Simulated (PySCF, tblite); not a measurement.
# Cl3H9NO2Si3Zn−, a complex of two parts: infrared bands, NMR shifts, interaction energy and core binding energies

Aim: the infrared bands, NMR shifts, interaction energy and core binding energies of `O[SiH2]N([SiH3])[SiH2]O` with `[Cl][Zn-]([Cl])[Cl]`.

Computed with tblite 0.8.0 and PySCF 2.14.0; each step states its level. No surroundings beyond the atoms listed, unless a continuum is named. Atoms count from 0, parts from 1.

### 1 The system as given

19 atoms, charge -1, multiplicity 1; geometry: rigid parts in contact. Parts: 1 = atoms 0–14, `O[SiH2]N([SiH3])[SiH2]O`, charge 0; 2 = atoms 15–18, `[Cl][Zn-]([Cl])[Cl]`, charge -1.

### 2 Bringing the parts together with GFN2-xTB

Job settings and geometry (Å):

```
{"job": {"kind": "dock", "xc": "GFN2-xTB", "basis": "xTB"}, "charge": -1, "multiplicity": 1, "parts": [{"atoms": "0-14", "charge": 0, "multiplicity": 1}, {"atoms": "15-18", "charge": -1, "multiplicity": 1}]}
O      1.452843    -1.953435     0.309622
Si     1.197347    -0.443979     0.882080
N     -0.021593     0.378911    -0.040155
Si    -0.147942     2.111635     0.051981
Si    -1.376550    -0.487901    -0.736959
O     -1.078227    -2.073838    -0.845703
H      1.800727    -2.066895    -0.571865
H      2.422127     0.343302     0.780638
H      0.772228    -0.761825     2.240972
H     -0.932353     2.500261     1.229254
H      1.209999     2.642072     0.159526
H     -0.801727     2.565790    -1.173479
H     -2.555123    -0.269317     0.103870
H     -1.537135    -0.038333    -2.115113
H     -0.404621    -2.446448    -0.274668
Cl     0.939646    -4.546881     0.324779
Zn     2.379902    -4.048125     1.974604
Cl     1.648958    -3.880160     4.092261
Cl     4.552866    -3.726851     1.504326
```

Level: GFN2-xTB search for minima from random contacts, gas phase.

Launch:

```bash
$ OMP_NUM_THREADS=1 python cluster_run.py task.json out
```

The driver reads the jobs from task.json and runs them one after another.

The log of the run:

```text
step      E/eV     max force
  0    -969.22748    1.061
  1    -969.25977    0.662
  2    -969.28268    0.574
  3    -969.33682    0.628
  4    -969.38361    0.735
  5    -969.41703    0.648
  6    -969.44110    0.498
  7    -969.46596    0.466
  8    -969.48919    0.366
  9    -969.50649    0.320
 10    -969.51891    0.277
 11    -969.53043    0.326
 12    -969.54164    0.268
 13    -969.55303    0.374
 14    -969.56761    0.410
 15    -969.58362    0.334
 16    -969.59733    0.262
 17    -969.60810    0.258
 18    -969.61722    0.215
 19    -969.62694    0.290
 20    -969.63890    0.287
 21    -969.65199    0.266
 22    -969.66565    0.293
 23    -969.67922    0.322
 24    -969.69416    0.405
 25    -969.70649    0.283
 26    -969.71609    0.228
 27    -969.72434    0.274
 28    -969.74015    0.435
 29    -969.75642    0.463
 30    -969.76918    0.277
 31    -969.77548    0.168
 32    -969.77867    0.191
 33    -969.78293    0.225
 34    -969.78938    0.247
 35    -969.79510    0.164
 36    -969.79846    0.141
 37    -969.80067    0.130
 38    -969.80321    0.159
 39    -969.80719    0.170
 40    -969.81186    0.200
 41    -969.81546    0.167
 42    -969.81909    0.150
 43    -969.82279    0.166
 44    -969.82686    0.198
 45    -969.83245    0.199
 46    -969.83836    0.238
 47    -969.84558    0.265
 48    -969.85161    0.217
 49    -969.85699    0.194
 50    -969.86093    0.158
 51    -969.86568    0.227
 52    -969.87074    0.195
 53    -969.87502    0.137
 54    -969.87725    0.125
 55    -969.87947    0.143
 56    -969.88274    0.167
 57    -969.88599    0.179
 58    -969.88781    0.098
 59    -969.88928    0.120
 60    -969.89109    0.127
 61    -969.89322    0.103
 62    -969.89460    0.106
 63    -969.89586    0.098
 64    -969.89700    0.076
 65    -969.89812    0.083
 66    -969.89900    0.073
 67    -969.89976    0.075
 68    -969.90051    0.066
 69    -969.90122    0.062
 70    -969.90188    0.069
 71    -969.90255    0.061
 72    -969.90323    0.058
 73    -969.90380    0.050
 74    -969.90419    0.053
 75    -969.90450    0.047
 76    -969.90482    0.042
 77    -969.90514    0.048
 78    -969.90541    0.049
 79    -969.90565    0.046
 80    -969.90592    0.039
 81    -969.90622    0.049
 82    -969.90648    0.040
 83    -969.90669    0.037
 84    -969.90690    0.037
 85    -969.90716    0.046
 86    -969.90743    0.053
 87    -969.90763    0.037
 88    -969.90777    0.033
 89    -969.90794    0.031
 90    -969.90818    0.041
 91    -969.90850    0.051
 92    -969.90883    0.045
 93    -969.90910    0.041
 94    -969.90929    0.035
 95    -969.90942    0.026
 96    -969.90955    0.025
 97    -969.90969    0.031
 98    -969.90989    0.045
 99    -969.91018    0.059
100    -969.91054    0.058
101    -969.91084    0.038
102    -969.91105    0.031
103    -969.91121    0.033
104    -969.91142    0.052
105    -969.91173    0.063
106    -969.91216    0.062
107    -969.91269    0.053
108    -969.91322    0.055
109    -969.91364    0.039
110    -969.91390    0.030
111    -969.91412    0.031
112    -969.91442    0.040
113    -969.91484    0.049
114    -969.91531    0.039
115    -969.91568    0.043
116    -969.91595    0.041
117    -969.91624    0.055
118    -969.91667    0.065
119    -969.91727    0.071
120    -969.91793    0.066
121    -969.91851    0.060
122    -969.91900    0.066
123    -969.91953    0.081
124    -969.92017    0.074
125    -969.92097    0.077
126    -969.92176    0.083
127    -969.92269    0.083
128    -969.92336    0.055
129    -969.92372    0.056
130    -969.92410    0.049
131    -969.92453    0.047
132    -969.92535    0.058
133    -969.92591    0.053
134    -969.92636    0.034
135    -969.92657    0.028
136    -969.92678    0.033
137    -969.92707    0.038
138    -969.92739    0.042
139    -969.92764    0.051
140    -969.92780    0.044
141    -969.92795    0.031
142    -969.92812    0.025
143    -969.92835    0.020
144    -969.92845    0.023
145    -969.92857    0.021
146    -969.92873    0.028
147    -969.92898    0.031
148    -969.92923    0.028
149    -969.92940    0.024
150    -969.92951    0.024
151    -969.92962    0.026
152    -969.92978    0.036
153    -969.92997    0.038
154    -969.93014    0.034
155    -969.93022    0.018
156    -969.93030    0.023
157    -969.93039    0.028
158    -969.93050    0.032
159    -969.93061    0.025
160    -969.93069    0.023
161    -969.93077    0.034
162    -969.93088    0.037
163    -969.93100    0.031
164    -969.93109    0.022
165    -969.93115    0.020
166    -969.93121    0.021
167    -969.93128    0.028
168    -969.93140    0.022
169    -969.93154    0.024
170    -969.93166    0.028
171    -969.93176    0.043
172    -969.93188    0.051
173    -969.93203    0.045
174    -969.93222    0.033
175    -969.93240    0.044
176    -969.93260    0.050
177    -969.93280    0.047
178    -969.93299    0.028
179    -969.93316    0.026
180    -969.93330    0.027
181    -969.93344    0.033
182    -969.93357    0.036
183    -969.93377    0.030
184    -969.93397    0.034
185    -969.93417    0.038
186    -969.93433    0.032
187    -969.93446    0.026
188    -969.93459    0.024
189    -969.93476    0.034
190    -969.93493    0.033
191    -969.93508    0.024
192    -969.93522    0.027
193    -969.93538    0.034
194    -969.93559    0.057
195    -969.93584    0.052
196    -969.93604    0.035
197    -969.93615    0.021
198    -969.93623    0.020
199    -969.93630    0.026
200    -969.93639    0.026
201    -969.93639    0.026
202    -969.93909    0.022
203    -969.93970    0.053
204    -969.93995    0.010

distinct minima (kcal/mol above the one taken): 0.00 9.09 9.43
by PBE0-D3(BJ)/def2-SVP single points: 0.00 1.87 5.51
binding energy -23.712 kcal/mol
```

It took 99 s on 1 thread of Arm Neoverse V2, shared host.

Relaxation path:

```
step  energy from step 0 (eV)  largest force (eV/Å)
   0                   0.0000                1.0601
   8                  -0.2617                0.3661
  16                  -0.3699                0.2623
  24                  -0.4667                0.4054
  32                  -0.5512                0.1920
  40                  -0.5844                0.1994
  48                  -0.6241                0.2167
  56                  -0.6553                0.1667
  64                  -0.6695                0.0758
  72                  -0.6757                0.0579
  80                  -0.6784                0.0392
  88                  -0.6803                0.0337
  96                  -0.6821                0.0255
 104                  -0.6839                0.0519
 112                  -0.6869                0.0402
 120                  -0.6904                0.0653
 128                  -0.6959                0.0556
 136                  -0.6993                0.0330
 144                  -0.7010                0.0239
 152                  -0.7023                0.0361
 160                  -0.7032                0.0237
 168                  -0.7039                0.0224
 176                  -0.7051                0.0510
 184                  -0.7065                0.0333
 192                  -0.7077                0.0274
 200                  -0.7089                0.0263
 204                  -0.7125                0.0104
```

Distances of close pairs at the start and the end, largest changes first:

```
     bond  before (Å)  after (Å)  change (Å)
  O0–Zn16       2.832      2.210      -0.622
Cl15–Zn16       2.246      2.352      +0.106
   O5–H14       0.958      0.990      +0.031
Zn16–Cl18       2.246      2.218      -0.028
   N2–Si3       1.740      1.724      -0.016
    O0–H6       0.954      0.969      +0.014
   Si4–O5       1.617      1.604      -0.013
Zn16–Cl17       2.247      2.235      -0.012
```

Contacts between the parts in the structure taken on (a selection, picked against the atoms' radii; other short pairs can be missing):

```
     atoms  distance (Å)  kind (by distance and angle)  angle (°)
H14···Cl15          1.97                 hydrogen bond        167
 Zn16···O0          2.21                  coordination          –
 H6···Zn16          2.65  inside the van der Waals sum          –
```

Minima and a leading contact of each: 0.00 kcal/mol, H14···Cl15 1.97 Å (hydrogen bond); 9.09 kcal/mol, H14···Cl18 2.03 Å (hydrogen bond); 9.43 kcal/mol, H6···Cl15 2.01 Å (hydrogen bond).

### 3 Infrared spectrum: GFN2-xTB

Job settings and geometry (Å):

```
{"job": {"kind": "ir", "xc": "GFN2-xTB", "basis": "xTB"}, "charge": -1, "multiplicity": 1, "parts": [{"atoms": "0-14", "charge": 0, "multiplicity": 1}, {"atoms": "15-18", "charge": -1, "multiplicity": 1}]}
O      1.861797    -1.690847     0.476387
Si     1.210197    -0.366165     1.184004
N      0.088331     0.310139     0.038470
Si    -0.275390     1.988348     0.188579
Si    -0.939542    -0.726339    -0.937989
O     -0.374628    -2.220983    -1.077964
H      1.391703    -1.947271    -0.330707
H      2.354437     0.524780     1.358085
H      0.493973    -0.670948     2.418171
H     -1.151686     2.263745     1.335502
H      0.978982     2.720054     0.364799
H     -0.945807     2.406487    -1.045036
H     -2.294534    -0.678954    -0.383105
H     -0.856235    -0.219700    -2.307512
H     -0.415233    -2.889068    -0.348804
Cl    -0.081336    -4.057485     1.201228
Zn     2.173810    -3.547392     1.633798
Cl     2.651442    -2.638434     3.618503
Cl     3.651163    -4.761772     0.509929
```

Level: GFN2-xTB harmonic vibrations, gas phase.

The log of the run:

```text
mode    cm-1     km/mol
  1      24.0      0.15
  2      25.5      0.68
  3      36.9      2.36
  4      54.4      3.13
  5      59.0      1.80
  6      61.6      2.03
  7      67.9      5.36
  8      82.8      2.59
  9      86.6      3.13
 10     102.9     15.24
 11     159.8      4.99
 12     174.9      8.55
 13     190.2     14.44
 14     191.6      5.35
 15     207.9      2.83
 16     219.7     48.41
 17     237.3     34.06
 18     251.3     71.58
 19     252.3     31.65
 20     316.1     16.74
 21     465.7     74.32
 22     496.8     15.15
 23     535.3      7.41
 24     550.2     49.54
 25     580.8     67.93
 26     583.1    159.11
 27     627.6     61.40
 28     640.2     16.39
 29     744.0    144.45
 30     760.8    332.89
 31     772.6    187.10
 32     775.3    185.96
 33     781.6    259.33
 34     785.2     62.13
 35     795.3    446.18
 36     822.2    383.81
 37     847.7    126.46
 38     937.5     65.97
 39     951.8    131.22
 40     977.8    203.28
 41    1014.5   1164.33
 42    1025.7     97.49
 43    2182.8    243.11
 44    2222.0    415.89
 45    2227.5    225.26
 46    2246.3    131.64
 47    2266.1    442.22
 48    2276.1    567.77
 49    2306.9    156.38
 50    2870.4   1807.74
 51    3357.2    154.62
```

Run time: 2.3 s. Hardware: 1 thread of Arm Neoverse V2, shared host; peak memory 0.27 GiB.

The strongest bands and the atoms that carry them:

```
cm⁻¹  km/mol                        atoms
 795   446.2  H9 38 %, H10 16 %, H11 11 %
1014  1164.3             N2 58 %, H6 11 %
2222   415.9           H12 74 %, H13 16 %
2266   442.2           H13 78 %, H12 15 %
2276   567.8             H7 55 %, H8 35 %
2870  1807.7                     H14 93 %
```

Strongest bands of the parts alone (cm⁻¹, km/mol): part 1: 970 (682), 1004 (568), 2282 (716); part 2: 42 (15), 243 (93), 243 (93).

On forming the cluster at 298.15 K and 1 atm (harmonic, kcal/mol): zero-point energy +0.83, all enthalpy terms beyond the electronic energy +0.74, −TΔS +13.07.

(Continued in part 2 of 4.)
